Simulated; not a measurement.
# RbBr (rocksalt type): the dielectric function from several functionals, part 3 of 3

How does RbBr (rocksalt type) absorb light if electrons and holes don't interact? Plan: HSE06 for the gap; optics with PBE on 6×6×6; optics with r2SCAN on 6×6×6; optics with PBE and scissors to the HSE06 gap on 6×6×6; optics with PBE with spin-orbit coupling on 4×4×4.

Plane waves, PAW; no local fields, no excitons. Earlier steps stand in the parts before.

**6. Optics, PBE with spin-orbit coupling**

The input, input.yaml:

```yaml
crystal:
  lattice:
    - [0.0, 3.4608261073, 3.4608261073]
    - [3.4608261073, 0.0, 3.4608261073]
    - [3.4608261073, 3.4608261073, 0.0]
  atoms:
    - { symbol: Rb, position: [0.0, 0.0, 0.0] }
    - { symbol: Br, position: [0.5, 0.5, 0.5] }
kpoints:
  mp_grid: { grid: [4, 4, 4] }
hamiltonian:
  xc: pbe
scf:
  occupations: { method: fixed }
  n_extra_bands: 24
magnetization:
  noncollinear: true
  spin_orbit: true
output:
  optics: { e_range: [0, 19], de: 0.05, sigma: 0.1, bands: scf }
```

The run is started by

```console
> dft run input.yaml --threads 4 --pin off --max-ram 3686MiB --backend cpu --events-out ev --progress --plain --runs-dir out
```

Standard output:

```text
Warning: RAYON_NUM_THREADS=4 ignored (pool sized by the plan → 4); use --threads N
scf.n_extra_bands = 24 over 16 filled bands (N_el = 16.0): the run solves 40 bands
Engine: dft, aarch64-unknown-linux-gnu
Pseudopotentials: kind: paw_fr
Pseudopotential: Rb, paw_fr, valence charge 9, recommended cutoff 420 eV (normal), Rb.paw#standard-fr
Pseudopotential: Br, paw_fr, valence charge 7, recommended cutoff 420 eV (normal), Br.paw#standard-fr
Functional definition: PBE
  parameter kappa = 0.804
  parameter beta = 0.06672455060314922
  exchange = pbe_x(kappa = kappa, mu = beta*pi^2/3)
  correlation = pbe_c(beta = beta)
non-collinear run that drives no moment, with spin-orbit: no starting moment large enough to seed its density (crystal.atoms[].spin), no starting occupations that ask for one, no magnetisation constraint and no magnetic field, so the semilocal B_xc is pinned to zero
Crystal: 2 atoms, lattice volume = 82.903 Å³
Basis set: ecut = 420 eV, 1639 PW (Γ)
Bands: 40, of which v1, the nominal top of the filled ones, is band 16 counted from 1 (15 counted from 0)
Symmetry: 48 space group operations + 48 with time reversal
Magnetic group: BNS 225.117 (UNI 1619), of the structure as read, at distance tolerance 4.4e-5 Å
k-points: 8 of 64
Projection manifold: j_resolved (fully-relativistic pseudo-atomic orbitals)
Non-local potential: Rb, projectors of the file, l = 0: 3, l = 1: 4, l = 2: 4
Non-local potential: Br, projectors of the file, l = 0: 2, l = 1: 4, l = 2: 4
PAW form: soft (Blöchl's): semilocal exchange-correlation on the pseudo side does not see the compensation charge
PAW one-centre angular grid: Rb, 110 points (default); XC on 64 Gauss nodes
PAW one-centre angular grid: Br, 110 points (default); XC on 64 Gauss nodes
Initial density: superposition of atomic densities (chi_scale 0.1, normalization cell, long waves kept (reshape's long-wave potential 0.00 eV rms))
Initial wavefunctions: pseudopotential atomic-orbital guess
Functional: x = pbe(κ = 0.804, μ = 0.2195149727645171), c = pbe(β = 0.06672455060314922)
SCF iter   1: F=—  HF=-6055.447374 eV  |F-HF|=—  |Δ(HF+E_count)|=         —  Δρ=2.82e-2  dr2=1.28e0  dr2_m=0.00e0 (ungated)  ethr=3.10e-3  |M|=0.00e0 ∫|m|=0.00e0 μB  |m|>n=0.0e0 m-floor=0.0e0 τ_xc=0.0e0  β_m=0.30  ⟨swp⟩=5.8  Hψ=632  notcnv=0  defer=154
preconditioner: auto → none  [insulator: Δε(μ)=3.104 eV  Ē_g=16.422 eV  n_scr=14 (ndim 8)  ℏωp=15.3 eV  f_vac=0.000  ε∞_Penn≈1.9]
SCF iter   2: F=—  HF=-6055.004528 eV  |F-HF|=—  |Δ(HF+E_count)|=   4.43e-1  Δρ=1.17e-2  dr2=2.31e-1  dr2_m=0.00e0 (ungated)  ethr=3.10e-3  |M|=0.00e0 ∫|m|=0.00e0 μB  |m|>n=0.0e0 m-floor=0.0e0 τ_xc=0.0e0  β_m=0.40  ⟨swp⟩=3.5  Hψ=281  notcnv=0  defer=156
SCF iter   3: F=—  HF=-6054.927956 eV  |F-HF|=—  |Δ(HF+E_count)|=   7.66e-2  Δρ=3.67e-3  dr2=1.52e-2  dr2_m=0.00e0 (ungated)  ethr=1.45e-3  |M|=0.00e0 ∫|m|=0.00e0 μB  |m|>n=0.0e0 m-floor=0.0e0 τ_xc=0.0e0  β_m=0.54  ⟨swp⟩=3.0  Hψ=184  notcnv=0  defer=156
SCF iter   4: F=—  HF=-6054.934975 eV  |F-HF|=—  |Δ(HF+E_count)|=   7.02e-3  Δρ=1.19e-3  dr2=1.30e-3  dr2_m=0.00e0 (ungated)  ethr=9.52e-5  |M|=0.00e0 ∫|m|=0.00e0 μB  |m|>n=0.0e0 m-floor=0.0e0 τ_xc=0.0e0  β_m=0.64  ⟨swp⟩=3.6  Hψ=165  notcnv=0  defer=158
SCF iter   5: F=—  HF=-6054.936168 eV  |F-HF|=—  |Δ(HF+E_count)|=   1.19e-3  Δρ=1.14e-4  dr2=1.17e-5  dr2_m=0.00e0 (ungated)  ethr=8.13e-6  |M|=0.00e0 ∫|m|=0.00e0 μB  |m|>n=0.0e0 m-floor=0.0e0 τ_xc=0.0e0  β_m=0.80  ⟨swp⟩=3.5  Hψ=164  notcnv=0  defer=158
SCF iter   6: F=—  HF=-6054.936199 eV  |F-HF|=—  |Δ(HF+E_count)|=   3.16e-5  Δρ=1.82e-5  dr2=2.40e-7  dr2_m=0.00e0 (ungated)  ethr=7.28e-8  |M|=0.00e0 ∫|m|=0.00e0 μB  |m|>n=0.0e0 m-floor=0.0e0 τ_xc=0.0e0  β_m=0.90  ⟨swp⟩=2.1  Hψ=160  notcnv=0  defer=158
SCF iter   7: F=—  HF=-6054.936228 eV  |F-HF|=—  |Δ(HF+E_count)|=   2.92e-5  Δρ=1.01e-6  dr2=1.06e-9  dr2_m=0.00e0 (ungated)  ethr=1.50e-9  |M|=0.00e0 ∫|m|=0.00e0 μB  |m|>n=0.0e0 m-floor=0.0e0 τ_xc=0.0e0  β_m=0.95  ⟨swp⟩=2.4  Hψ=219  notcnv=0  defer=152
SCF iter   8: F=-6054.936228 eV  HF=-6054.936228 eV  |F-HF|=2.73e-12  |Δ(HF+E_count)|=   1.39e-9  Δρ=1.15e-7  dr2=4.12e-12  dr2_m=0.00e0 (ungated)  ethr=1.00e-12  |M|=0.00e0 ∫|m|=0.00e0 μB  |m|>n=0.0e0 m-floor=0.0e0 τ_xc=0.0e0  ⟨swp⟩=13.2  Hψ=1385  notcnv=0
SCF 1 converged in 8 iterations: F = -6054.936228 eV  dr2 = 4.12e-12
Optics k sum: 0 of 8 k-points
[...]
SCF converged after 8 iterations
Magnetization: |M| = 0.0000 μB,  M = (+0.0000, +0.0000, +0.0000) μB
Absolute magnetization: 0.0000 μB (∫|m|)
  site 0: m = (+0.0000, +0.0000, +0.0000) μB, |m| = 0.0000 μB  (R = 1.43 Å)
  site 1: m = (+0.0000, +0.0000, +0.0000) μB, |m| = 0.0000 μB  (R = 1.43 Å)
Free energy (F): -6054.936228 eV
Harris-Foulkes:  -6054.936228 eV  (|F-HF|=2.73e-12)
Internal energy: -6054.936228 eV  (E = F + TS)
E sigma→0 (E₀):  -6054.936228 eV
Fermi energy:    1.184502 eV
--- Per-component energies (eV) ---
  E_band       = -110.652035
  E_kinetic    = 327.093239
  E_local      = -811.327000  (includes V_loc(G=0)·N_el)
  E_nonlocal   = 243.420624
  E_hartree    = 210.304938
  E_xc         = -396.156851
  E_vxc        = -241.844228  (∫ρ·V_xc dr)
  E_paw        = -4865.461024  (= ΣΔE_a)
  E_vpaw       = -48.604524  (= ΣTr[D̂ρ^β])
  E_aug_tail   = -0.000001  (compensation charges beyond the density's cutoff)
  E_ewald      = -762.810153
  E_smearing   = -0.000000  (= −TS)
  E_closure    = 0.000000  (closes the sum)
  Σ components = -6054.936228   (vs F -6054.936228, Δ=0.00e0)
--- Band table (eV; the first three rows and the last of 8) ---
  k-point 0: bands = ["-23.4467", "-23.4467", "-11.1220", "-11.1220", "-8.1209", "-8.1209", "-7.2431", "-7.2431", "-7.2431", "-7.2431", "0.6905", "0.6905", "1.1845", "1.1845", "1.1845", "1.1845", "5.3149", "5.3149", "8.2926", "8.2926", "8.2926", "8.2926", "8.3070", "8.3070", "9.1666", "9.1666", "9.1666", "9.1666", "11.9134", "11.9134", "16.6247", "16.6247", "16.6247", "16.6247", "16.6465", "16.6465", "16.6715", "16.6715", "16.9528", "16.9528"]
  k-point 1: bands = ["-23.4427", "-23.4427", "-11.1408", "-11.1408", "-8.1135", "-8.1135", "-7.2469", "-7.2469", "-7.2335", "-7.2335", "0.3603", "0.3603", "0.8206", "0.8206", "1.0044", "1.0044", "6.5512", "6.5512", "8.1464", "8.1464", "8.9960", "8.9960", "8.9981", "8.9981", "9.9786", "9.9786", "10.0120", "10.0120", "13.2399", "13.2399", "14.0247", "14.0247", "14.2246", "14.2246", "14.2840", "14.2840", "16.0074", "16.0074", "16.1085", "16.1085"]
  k-point 2: bands = ["-23.4387", "-23.4387", "-11.1594", "-11.1594", "-8.1065", "-8.1065", "-7.2507", "-7.2507", "-7.2237", "-7.2237", "0.0137", "0.0137", "0.6104", "0.6104", "0.8392", "0.8392", "7.7607", "7.7607", "8.6373", "8.6373", "10.4202", "10.4202", "10.4289", "10.4289", "11.0541", "11.0541", "11.1175", "11.1175", "11.7133", "11.7133", "12.1678", "12.1678", "12.2342", "12.2342", "13.8543", "13.8543", "14.1715", "14.1715", "14.2208", "14.2208"]
  k-point 7: bands = ["-23.4363", "-23.4363", "-11.0972", "-11.0972", "-8.1813", "-8.1813", "-7.3662", "-7.3662", "-7.2713", "-7.2713", "0.3547", "0.3547", "0.7572", "0.7572", "0.8049", "0.8049", "8.0584", "8.0584", "8.0912", "8.0912", "9.1682", "9.1682", "9.5229", "9.5229", "11.7779", "11.7779", "11.7946", "11.7946", "11.8795", "11.8795", "12.5681", "12.5681", "12.5747", "12.5747", "14.6127", "14.6127", "15.1718", "15.1718", "15.1970", "15.1970"]
```

It took 7.6 s on 4 threads of Arm Neoverse V1, shared host; peak memory 0.76 GiB.

From the head of optics.tsv:

```
# eps_inf(xx yy zz) = 2.699710 2.699710 2.699710
# eps_inf_bands = summed_by_request
# eps_inf_summed_bands(xx yy zz) = 2.699710 2.699710 2.699710
# eps2_relative_error = 0.0051
# eps_inf_relative_error = 0.0037
# f_sum_n_eff(xx yy zz) = 12.414912 12.414912 12.414912 of n_electrons = 16.000000
# n_bands = 40
# valid_up_to_ev = 13.081532
# least_direct_gap_ev = 4.130379e0 at k(fractional) = 0.000000 0.000000 0.000000, k_point = 0, channel = 0, bands = 15 16 (counted from 0)
```

The dielectric function from optics.tsv (isotropic), one row in 12 (narrow peaks fall between the rows), cut at 13.1 eV, above which the bands summed leave lines out:

```csv
E (eV),ε₂ xx,ε₁ xx
3.90,0.00,3.35
4.50,0.34,3.72
5.10,0.70,3.90
5.70,1.16,4.45
6.30,2.47,4.35
6.90,4.23,3.52
7.50,2.46,1.69
8.10,1.52,2.39
8.70,3.34,2.91
9.30,3.90,0.42
9.90,2.44,-0.68
10.50,1.22,-0.25
11.10,0.80,0.54
11.70,0.95,0.74
12.30,0.97,0.82
12.90,0.54,0.98
```

Tallest peaks of ε₂ in the range shown: 4.6 at 7.00 eV, 2.5 at 7.60 eV, 4.4 at 9.00 eV.

**7. Comparison**

| level | mesh | least direct gap on the mesh (eV) | ε∞ | tallest peak of ε₂ | time |
| --- | --- | --- | --- | --- | --- |
| PBE | 6×6×6 | 4.29 | 2.78 | 5.2 at 7.10 eV | 4 s |
| r2SCAN | 6×6×6 | 4.89 | 2.60 | 4.6 at 7.60 eV | 7.5 s |
| PBE + 1.15 eV scissors | 6×6×6 | 5.44 | 2.58 | 5.2 at 8.25 eV | 3.9 s |
| PBE with spin-orbit coupling | 4×4×4 | 4.13 | 2.70 | 4.6 at 7.00 eV (complete to 13.1 eV) | 7.6 s |

**8. What came out**

This closing draws on all 3 parts.

| quantity | value |
| --- | --- |
| ε∞, PBE | 2.78 |
| ε∞, r2SCAN | 2.60 |
| ε∞, PBE + 1.15 eV scissors | 2.58 |
| ε∞, PBE with spin-orbit coupling | 2.70 |
| tallest peak of ε₂, PBE | 5.2 at 7.10 eV |
| tallest peak of ε₂, r2SCAN | 4.6 at 7.60 eV |
| tallest peak of ε₂, PBE + 1.15 eV scissors | 5.2 at 8.25 eV |
| tallest peak of ε₂, PBE with spin-orbit coupling | 4.6 at 7.00 eV (complete to 13.1 eV) |
| HSE06 direct gap | 5.44 eV |

What this shows: From PBE with spin-orbit coupling to PBE + 1.15 eV scissors the direct gap grows from 4.13 to 5.44 eV, and ε∞ goes from 2.70 to 2.58; the spin-orbit run sums fewer bands, so its ε∞ isn't like for like. Spin-orbit coupling moves the direct gap by -0.16 eV; ε∞ doesn't compare between these two runs, as the bands summed differ. The meshes differ between the runs, and peak heights and places move with the mesh, so part of any difference isn't the level's. Local fields and excitons are left out: both change ε∞, and without excitons the onset lacks its lines.
